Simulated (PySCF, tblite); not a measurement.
# C6H11F2NSi: geometry, infrared bands and NMR shifts

What infrared bands and NMR shifts should C6H11F2NSi (`C=N[SiH2][C@H]1C[C@@H](C(F)F)C1`) show?

The runs use tblite 0.8.0 and PySCF 2.14.0, with density-fitted response routines of our own; the level of theory stands in each step. All values are computed, except where a source is named. Atoms are numbered from 0 throughout.

### Step 1. The molecule as given

21 atoms, charge 0, multiplicity 1; geometry from: force field or distance geometry start.

Bonds of the start (Å): C0–N1 1.30, N1–Si2 1.73, Si2–C3 1.91, C3–C4 1.56, C4–C5 1.56, C5–C6 1.51, C6–F7 1.36, C6–F8 1.35, C5–C9 1.55, C9–C3 1.54, C0–H10 1.10, C0–H11 1.10, Si2–H12 1.47, Si2–H13 1.48, C3–H14 1.09, C4–H15 1.10, C4–H16 1.09, C5–H17 1.10, C6–H18 1.10, C9–H19 1.09, C9–H20 1.10.

### Step 2. Relaxing the molecule with GFN2-xTB

What the job is given:

```
{"job": {"kind": "relax", "xc": "GFN2-xTB", "basis": "xTB"}, "charge": 0, "multiplicity": 1}
C      3.456400     0.172500     1.058000
N      2.200300     0.137900     0.714800
Si     1.870300    -0.538800    -0.841800
C     -0.027600    -0.466200    -1.080000
C     -0.881500    -1.063200     0.085200
C     -1.901800     0.079300    -0.190400
C     -2.563900     0.679900     1.021500
F     -3.447100    -0.217000     1.525100
F     -3.278000     1.758600     0.639800
C     -0.717500     0.882700    -0.783000
H      3.720400     0.587700     2.041600
H      4.286500    -0.178400     0.435000
H      2.377700    -1.919900    -0.866000
H      2.576200     0.281000    -1.858500
H     -0.309800    -0.876300    -2.048100
H     -0.431000    -1.025900     1.088900
H     -1.264400    -2.068400    -0.089000
H     -2.637100    -0.202400    -0.952900
H     -1.869800     0.972400     1.822900
H     -0.955300     1.481000    -1.665500
H     -0.211600     1.540400    -0.058100
```

The run is started by

```
$ OMP_NUM_THREADS=1 python probes_run.py task.json out
```

This one command runs all jobs of the session in turn.

Output:

```text
step      E/eV     max force
  0    -885.24972    3.509
  1    -885.37993    3.230
  2    -885.45935    0.635
  3    -885.48705    0.459
  4    -885.50926    0.301
  5    -885.51399    0.259
  6    -885.52414    0.342
  7    -885.53242    0.408
  8    -885.54450    0.364
  9    -885.55444    0.295
 10    -885.56307    0.220
 11    -885.56910    0.244
 12    -885.57423    0.201
 13    -885.57811    0.143
 14    -885.58087    0.113
 15    -885.58363    0.141
 16    -885.58649    0.149
 17    -885.58871    0.132
 18    -885.59007    0.090
 19    -885.59096    0.103
 20    -885.59177    0.114
 21    -885.59252    0.080
 22    -885.59312    0.065
 23    -885.59366    0.063
 24    -885.59425    0.076
 25    -885.59494    0.082
 26    -885.59570    0.061
 27    -885.59654    0.065
 28    -885.59756    0.078
 29    -885.59892    0.092
 30    -885.60066    0.106
 31    -885.60260    0.097
 32    -885.60466    0.101
 33    -885.60692    0.092
 34    -885.60937    0.115
 35    -885.61203    0.125
 36    -885.61495    0.108
 37    -885.61804    0.124
 38    -885.62115    0.138
 39    -885.62387    0.124
 40    -885.62574    0.104
 41    -885.62706    0.087
 42    -885.62797    0.197
 43    -885.62915    0.089
 44    -885.63019    0.094
 45    -885.63181    0.086
 46    -885.63264    0.067
 47    -885.63371    0.061
 48    -885.63423    0.043
 49    -885.63465    0.041
 50    -885.63502    0.040
 51    -885.63552    0.051
 52    -885.63615    0.064
 53    -885.63698    0.066
 54    -885.63807    0.099
 55    -885.63942    0.113
 56    -885.64097    0.097
 57    -885.64266    0.089
 58    -885.64442    0.092
 59    -885.64608    0.076
 60    -885.64760    0.079
 61    -885.64932    0.099
 62    -885.65160    0.129
 63    -885.65286    0.255
 64    -885.65726    0.182
 65    -885.66095    0.102
 66    -885.66531    0.110
 67    -885.66747    0.123
 68    -885.67165    0.132
 69    -885.67563    0.130
 70    -885.67826    0.163
 71    -885.67419    0.255
 72    -885.68339    0.114
 73    -885.68538    0.107
 74    -885.68726    0.202
 75    -885.69054    0.083
 76    -885.69170    0.078
 77    -885.69420    0.121
 78    -885.69547    0.054
 79    -885.69647    0.056
 80    -885.69752    0.056
 81    -885.69814    0.053
 82    -885.69840    0.042
 83    -885.69856    0.032
 84    -885.69868    0.025
 85    -885.69881    0.019
 86    -885.69887    0.015
 87    -885.69892    0.014
 88    -885.69895    0.012
 89    -885.69899    0.013
 90    -885.69903    0.014
 91    -885.69909    0.020
 92    -885.69916    0.025
 93    -885.69924    0.024
 94    -885.69933    0.023
 95    -885.69945    0.028
 96    -885.69964    0.033
 97    -885.69995    0.049
 98    -885.70051    0.060
 99    -885.70136    0.075
100    -885.70248    0.086
101    -885.70374    0.066
102    -885.70410    0.131
103    -885.70493    0.063
104    -885.70543    0.059
105    -885.70689    0.104
106    -885.70757    0.064
107    -885.70880    0.073
108    -885.70993    0.065
109    -885.71105    0.084
110    -885.71290    0.092
111    -885.71396    0.243
112    -885.71656    0.133
113    -885.71816    0.114
114    -885.72035    0.126
115    -885.72208    0.148
116    -885.72570    0.129
117    -885.73022    0.148
118    -885.73172    0.336
119    -885.73521    0.170
120    -885.73686    0.075
121    -885.73840    0.077
122    -885.73904    0.068
123    -885.73973    0.059
124    -885.74021    0.050
125    -885.74075    0.036
126    -885.74124    0.049
127    -885.74170    0.045
128    -885.74214    0.048
129    -885.74261    0.041
130    -885.74314    0.052
131    -885.74360    0.059
132    -885.74399    0.050
133    -885.74431    0.052
134    -885.74452    0.048
135    -885.74478    0.026
136    -885.74493    0.020
137    -885.74502    0.015
138    -885.74506    0.014
139    -885.74511    0.014
140    -885.74514    0.011
141    -885.74518    0.013
142    -885.74523    0.017
143    -885.74529    0.019
144    -885.74536    0.020
145    -885.74543    0.019
146    -885.74550    0.017
147    -885.74558    0.017
148    -885.74569    0.020
149    -885.74580    0.020
150    -885.74589    0.016
151    -885.74596    0.016
152    -885.74602    0.021
153    -885.74609    0.024
154    -885.74617    0.025
155    -885.74630    0.024
156    -885.74648    0.035
157    -885.74671    0.042
158    -885.74696    0.043
159    -885.74721    0.037
160    -885.74748    0.032
161    -885.74780    0.043
162    -885.74821    0.051
163    -885.74864    0.048
164    -885.74898    0.043
165    -885.74921    0.029
166    -885.74935    0.028
167    -885.74946    0.026
168    -885.74955    0.017
169    -885.74964    0.017
170    -885.74969    0.018
171    -885.74974    0.019
172    -885.74981    0.016
173    -885.74990    0.021
174    -885.75000    0.022
175    -885.75009    0.020
176    -885.75015    0.017
177    -885.75019    0.021
178    -885.75024    0.021
179    -885.75031    0.023
180    -885.75041    0.027
181    -885.75054    0.032
182    -885.75071    0.031
183    -885.75089    0.029
184    -885.75108    0.030
185    -885.75132    0.040
186    -885.75166    0.042
187    -885.75210    0.043
188    -885.75248    0.045
189    -885.75281    0.039
190    -885.75305    0.035
191    -885.75330    0.031
192    -885.75346    0.022
193    -885.75358    0.027
194    -885.75366    0.019
195    -885.75375    0.016
196    -885.75385    0.018
197    -885.75394    0.015
198    -885.75400    0.016
199    -885.75406    0.018
200    -885.75412    0.023
201    -885.75418    0.022
202    -885.75423    0.015
203    -885.75428    0.013
204    -885.75431    0.011
205    -885.75433    0.010
```

Relaxation path: (not every step is listed)

| step | energy from step 0 (eV) | largest force (eV/Å) |
| --- | --- | --- |
| 0 | 0.0000 | 3.5095 |
| 1 | -0.1302 | 3.2298 |
| 2 | -0.2096 | 0.6347 |
| 3 | -0.2373 | 0.4592 |
| 4 | -0.2595 | 0.3010 |
| 5 | -0.2643 | 0.2594 |
| 6 | -0.2744 | 0.3417 |
| 7 | -0.2827 | 0.4079 |
| 8 | -0.2948 | 0.3645 |
| 27 | -0.3468 | 0.0647 |
| 46 | -0.3829 | 0.0671 |
| 65 | -0.4112 | 0.1022 |
| 84 | -0.4490 | 0.0248 |
| 103 | -0.4552 | 0.0634 |
| 122 | -0.4893 | 0.0680 |
| 141 | -0.4955 | 0.0126 |
| 160 | -0.4978 | 0.0319 |
| 179 | -0.5006 | 0.0230 |
| 198 | -0.5043 | 0.0162 |
| 200 | -0.5044 | 0.0228 |
| 201 | -0.5045 | 0.0220 |
| 202 | -0.5045 | 0.0146 |
| 203 | -0.5046 | 0.0127 |
| 204 | -0.5046 | 0.0112 |
| 205 | -0.5046 | 0.0099 |

Close pairs (by a distance rule), those that changed most:

| bond | before (Å) | after (Å) | change (Å) |
| --- | --- | --- | --- |
| C0–N1 | 1.303 | 1.248 | -0.055 |
| Si2–H13 | 1.485 | 1.461 | -0.024 |
| C3–C4 | 1.563 | 1.542 | -0.021 |
| C4–C5 | 1.556 | 1.536 | -0.020 |
| C9–H20 | 1.102 | 1.088 | -0.014 |
| C5–C9 | 1.549 | 1.536 | -0.013 |
| C4–H15 | 1.101 | 1.089 | -0.012 |
| C0–H10 | 1.100 | 1.088 | -0.012 |

The final coordinates are the input of the step that follows.

### Step 3. Vibrational analysis with GFN2-xTB

What the job is given:

```
{"job": {"kind": "ir", "xc": "GFN2-xTB", "basis": "xTB"}, "charge": 0, "multiplicity": 1}
C      2.391719     0.073793     1.682807
N      1.809271     0.375311     0.621122
Si     1.788414    -0.274606    -0.976360
C     -0.050010    -0.610001    -1.335469
C     -0.884100    -1.221593    -0.191775
C     -1.702136     0.075407    -0.096312
C     -1.415053     0.874140     1.157986
F     -1.822231     0.203973     2.270982
F     -2.106001     2.044896     1.159911
C     -0.974795     0.623220    -1.333380
H      2.216288     0.670289     2.575775
H      3.087116    -0.761728     1.798618
H      2.553618    -1.505497    -1.214318
H      2.273907     0.840777    -1.785279
H     -0.129670    -1.182631    -2.259950
H     -0.337110    -1.473852     0.715461
H     -1.479598    -2.083055    -0.486958
H     -2.782800    -0.042328    -0.194140
H     -0.347043     1.109290     1.276789
H     -1.613720     0.699044    -2.210889
H     -0.484988     1.582094    -1.175095
```

Output:

```text
mode    cm-1     km/mol
  1      31.7      0.69
  2      47.5      1.49
  3      62.4      0.28
  4      85.0      2.91
  5     150.3     14.57
  6     170.6      0.27
  7     231.7      2.36
  8     244.4      1.18
  9     305.5      4.58
 10     317.8     13.83
 11     388.3     13.48
 12     453.5      1.40
 13     455.8     10.73
 14     521.6     16.12
 15     525.6     98.30
 16     588.5     23.85
 17     613.7      5.10
 18     717.0    165.64
 19     764.5    204.56
 20     784.2    240.96
 21     807.7      8.93
 22     844.0      0.09
 23     873.8      6.85
 24    1002.1      8.18
 25    1013.0    161.98
 26    1032.8     10.66
 27    1036.6      0.53
 28    1038.7     13.38
 29    1054.0     26.57
 30    1073.1    149.86
 31    1096.1      0.30
 32    1114.7      1.97
 33    1143.3     17.48
 34    1170.4     12.32
 35    1210.8      0.55
 36    1240.8      6.00
 37    1242.0      5.22
 38    1250.2      0.27
 39    1259.8     12.78
 40    1269.4      4.46
 41    1274.6     10.73
 42    1339.1     14.04
 43    1453.9      0.33
 44    1476.0      1.37
 45    1486.0      0.06
 46    1762.7    106.48
 47    2206.5    365.51
 48    2284.5    245.03
 49    2884.4     86.34
 50    2900.6      8.19
 51    2968.1     14.47
 52    2969.1     54.17
 53    2977.5     32.82
 54    2996.9     17.63
 55    3004.4     41.85
 56    3014.6     61.08
 57    3015.4     33.83
```

Which atoms move in the most intense modes:

| cm⁻¹ | km/mol | atoms |
| --- | --- | --- |
| 717 | 165.6 | H13 34 %, H12 32 %, N1 16 % |
| 764 | 204.6 | H12 42 %, H13 33 %, Si2 13 % |
| 784 | 241.0 | Si2 35 %, H13 18 %, N1 17 % |
| 1013 | 162.0 | C6 58 %, F7 16 %, F8 12 % |
| 1073 | 149.9 | C6 36 %, F8 11 %, H18 11 % |
| 1763 | 106.5 | N1 49 %, C0 48 % |
| 2206 | 365.5 | H12 96 % |
| 2284 | 245.0 | H13 96 % |

### Step 4. Nuclear shieldings: PBE0/pcSseg-1

Same as in step 3 but for these lines:

```diff
@@ -1,2 +1,2 @@
-{"job": {"kind": "ir", "xc": "GFN2-xTB", "basis": "xTB"}, "charge": 0, "multiplicity": 1}
+{"job": {"kind": "nmr", "xc": "PBE0", "basis": "pcSseg-1"}, "charge": 0, "multiplicity": 1}
 C      2.391719     0.073793     1.682807
```

Method: GIAO PBE0/pcSseg-1 NMR shielding, non-relativistic, gas phase.

Output:

```text
coarse grid: 18200 points
cycle   1  E = -778.2518341196  dE =  1.299e+00  |g| = 7.727e-01  |ddm| = 4.135e+00
cycle   2  E = -778.1233662835  dE =  1.285e-01  |g| = 1.149e+00  |ddm| = 1.278e+00
cycle   3  E = -778.3608345560  dE = -2.375e-01  |g| = 1.340e-01  |ddm| = 8.472e-01
cycle   4  E = -778.3638075172  dE = -2.973e-03  |g| = 6.919e-02  |ddm| = 1.341e-01
cycle   5  E = -778.3647826068  dE = -9.751e-04  |g| = 1.012e-02  |ddm| = 5.343e-02
cycle   6  E = -778.3647991122  dE = -1.651e-05  |g| = 4.401e-03  |ddm| = 1.153e-02
cycle   7  E = -778.3648034780  dE = -4.366e-06  |g| = 5.779e-04  |ddm| = 4.368e-03
final grid: 172472 points
cycle   8  E = -778.4383060086  dE = -6.686e-05  |g| = 1.053e-02  |ddm| = 3.417e-02
cycle   9  E = -778.4382847742  dE =  2.123e-05  |g| = 1.471e-02  |ddm| = 2.126e-02
cycle  10  E = -778.4383314192  dE = -4.664e-05  |g| = 1.547e-03  |ddm| = 1.264e-02
cycle  11  E = -778.4383318415  dE = -4.223e-07  |g| = 6.396e-04  |ddm| = 1.462e-03
cycle  12  E = -778.4383319262  dE = -8.466e-08  |g| = 1.697e-04  |ddm| = 5.243e-04
cycle  13  E = -778.4383319314  dE = -5.186e-09  |g| = 4.779e-05  |ddm| = 1.684e-04
cycle  14  E = -778.4383319318  dE = -4.684e-10  |g| = 9.264e-06  |ddm| = 5.261e-05
converged SCF energy = -778.4383319318

GIAO shielding tensors (ppm)
atom      isotropic    diamagn.    paramagn.     s11        s22        s33       span
  0 C       11.149     250.307    -239.158    -84.853    -10.341    128.640    213.493
  1 N     -149.715     330.946    -480.661   -562.884   -178.412    292.151    855.034
  2 Si     378.195     880.625    -502.429    344.087    373.938    416.562     72.475
  3 C      172.200     255.330     -83.130    161.957    173.820    180.822     18.865
  4 C      165.909     248.970     -83.061    153.708    158.465    185.553     31.845
  5 C      150.050     256.127    -106.077    140.819    154.242    155.090     14.271
  6 C       61.096     246.178    -185.082     43.844     67.658     71.787     27.944
  7 F      320.280     472.741    -152.461    229.273    350.700    380.868    151.596
  8 F      320.884     470.978    -150.094    231.346    351.467    379.839    148.492
  9 C      162.219     249.961     -87.742    148.710    155.931    182.017     33.307
 10 H       22.860      29.270      -6.410     21.682     21.929     24.970      3.288
 11 H       22.814      27.723      -4.909     20.641     22.012     25.790      5.149
 12 H       26.770      29.017      -2.247     23.273     24.598     32.438      9.165
 13 H       26.693      28.799      -2.107     24.269     24.380     31.429      7.160
 14 H       29.825      31.889      -2.064     26.205     27.484     35.787      9.581
 15 H       30.152      32.589      -2.437     27.437     28.783     34.236      6.799
 16 H       29.187      31.348      -2.161     25.574     26.824     35.164      9.590
 17 H       29.193      31.788      -2.594     25.317     28.524     33.739      8.423
 18 H       24.794      30.383      -5.589     21.546     23.447     29.388      7.842
 19 H       28.981      31.016      -2.035     25.393     26.842     34.708      9.315
 20 H       29.420      31.354      -1.934     26.238     28.225     33.797      7.560
```

Wall time 67 s (1 thread of Arm Neoverse V1, shared host); peak memory 1.1 GiB.

The references, computed at this level on geometries of the same kind, shield at (ppm): 1H TMS 31.72, 13C TMS 186.9, 29Si TMS 349.2, 19F CFCl3 170.9, 15N NH3 267.7. Their shielding less the atom's gives the shift. The references are single molecules in the gas phase, so shifts against H2O, NH3, PH3, H3PO4 or CFCl3 are not on the usual liquid scales and can be off by tens of ppm. Atoms listed in one row are averaged.

| atoms | environment | σ (ppm) | δ (ppm) | δ scaled to CDCl3 |
| --- | --- | --- | --- | --- |
| C0 | C=N carbon | 11.1 | 175.8 | 169.6 |
| C6 | sp3 CH bonded to 2 F | 61.1 | 125.8 | 120.9 |
| C5 | sp3 CH in a ring | 150.1 | 36.9 | 34.1 |
| C4, C9 | sp3 CH2 in a ring | 164.1 | 22.9 | 20.4 |
| C3 | sp3 CH bonded to Si | 172.2 | 14.7 | 12.5 |
| H11 | hydrogen on a C=N carbon | 22.81 | 8.90 | 8.50 |
| H10 | hydrogen on a C=N carbon | 22.86 | 8.86 | 8.46 |
| H18 | hydrogen on an sp3 CH bonded to 2 F | 24.79 | 6.92 | 6.63 |
| H12, H13 | hydrogen on a silicon bonded to C, N | 26.73 | 4.99 | – |
| H16, H19 | hydrogen on an sp3 CH2 in a ring | 29.08 | 2.63 | 2.59 |
| H17 | hydrogen on an sp3 CH in a ring | 29.19 | 2.52 | 2.48 |
| H15, H20 | hydrogen on an sp3 CH2 in a ring | 29.79 | 1.93 | 1.93 |
| H14 | hydrogen on an sp3 CH bonded to Si | 29.83 | 1.89 | 1.89 |
| N1 | imine nitrogen | -149.7 | 417.4 | – |
| Si2 | silicon bonded to C, N, 2 H | 378.2 | -29.0 | – |
| F7, F8 | fluorine of a CF2 group | 320.6 | -149.6 | – |

The scaled column applies a straight-line fit of computed shieldings to shifts measured in CDCl3, and one for carbons that bear F (root-mean-square error 0.16 ppm for H, 1.9 ppm for C).

The run also stored atomic charges by several schemes (e):

| atoms | Mulliken | IAO | Hirshfeld | ESP fit |
| --- | --- | --- | --- | --- |
| C0 | 0.07 | -0.07 | 0.04 | 0.16 |
| N1 | -0.60 | -0.53 | -0.21 | -0.43 |
| Si2 | 0.80 | 0.87 | 0.37 | 0.46 |
| C3 | -0.56 | -0.40 | -0.11 | -0.09 |
| C4, C9 | -0.09 | -0.26 | -0.07 | -0.22 |
| C5 | -0.40 | -0.14 | -0.04 | -0.02 |
| C6 | 0.59 | 0.44 | 0.14 | 0.39 |
| F7, F8 | -0.31 | -0.31 | -0.12 | -0.25 |

Mayer bond orders: C0–N1 1.95, N1–Si2 0.93, Si2–C3 0.86, C3–C4 1.02, C4–C5 1.00, C5–C6 0.98, C6–F7 0.93, C6–F8 0.93, C5–C9 1.00, C9–C3 1.01.

Ring of atoms C3, C4, C5, C9: NICS(0) 0.9, NICS(1) 0.2, NICS(1)zz 4.4 ppm (means of both faces).

### Step 5. Summary of results

| quantity | value |
| --- | --- |
| strongest single infrared mode (GFN2-xTB) | 2206 cm⁻¹, 366 km/mol |
| zero-point energy (GFN2-xTB) | 99.0 kcal/mol |
| 13C shifts against TMS (PBE0/pcSseg-1, means over atoms taken as alike) | 175.8, 125.8, 36.9, 22.9, 14.7 ppm |
| 1H shifts against TMS (PBE0/pcSseg-1, means over atoms taken as alike) | 8.90, 8.86, 6.92, 4.99, 2.63, 2.52, 1.93, 1.89 ppm |
| 15N shifts against NH3 (PBE0/pcSseg-1) | 417.4 ppm |
| 29Si shifts against TMS (PBE0/pcSseg-1) | -29.0 ppm |
| 19F shifts against CFCl3 (PBE0/pcSseg-1, means over atoms taken as alike) | -149.6 ppm |

In words: Over 205 steps the energy fell by 0.505 eV; of the close pairs, C0–N1 changed most, 1.303 to 1.248 Å. All 57 modes are real, so the xTB geometry is a minimum. The strongest single mode, at 2206 cm⁻¹, moves mainly H12. GFN2-xTB is a fitted tight-binding method: band positions and strengths are rough. Its intensities can rank the bands wrongly. At PBE0/pcSseg-1: The largest span, 855 ppm, is at N1, where the paramagnetic term is -481 ppm.
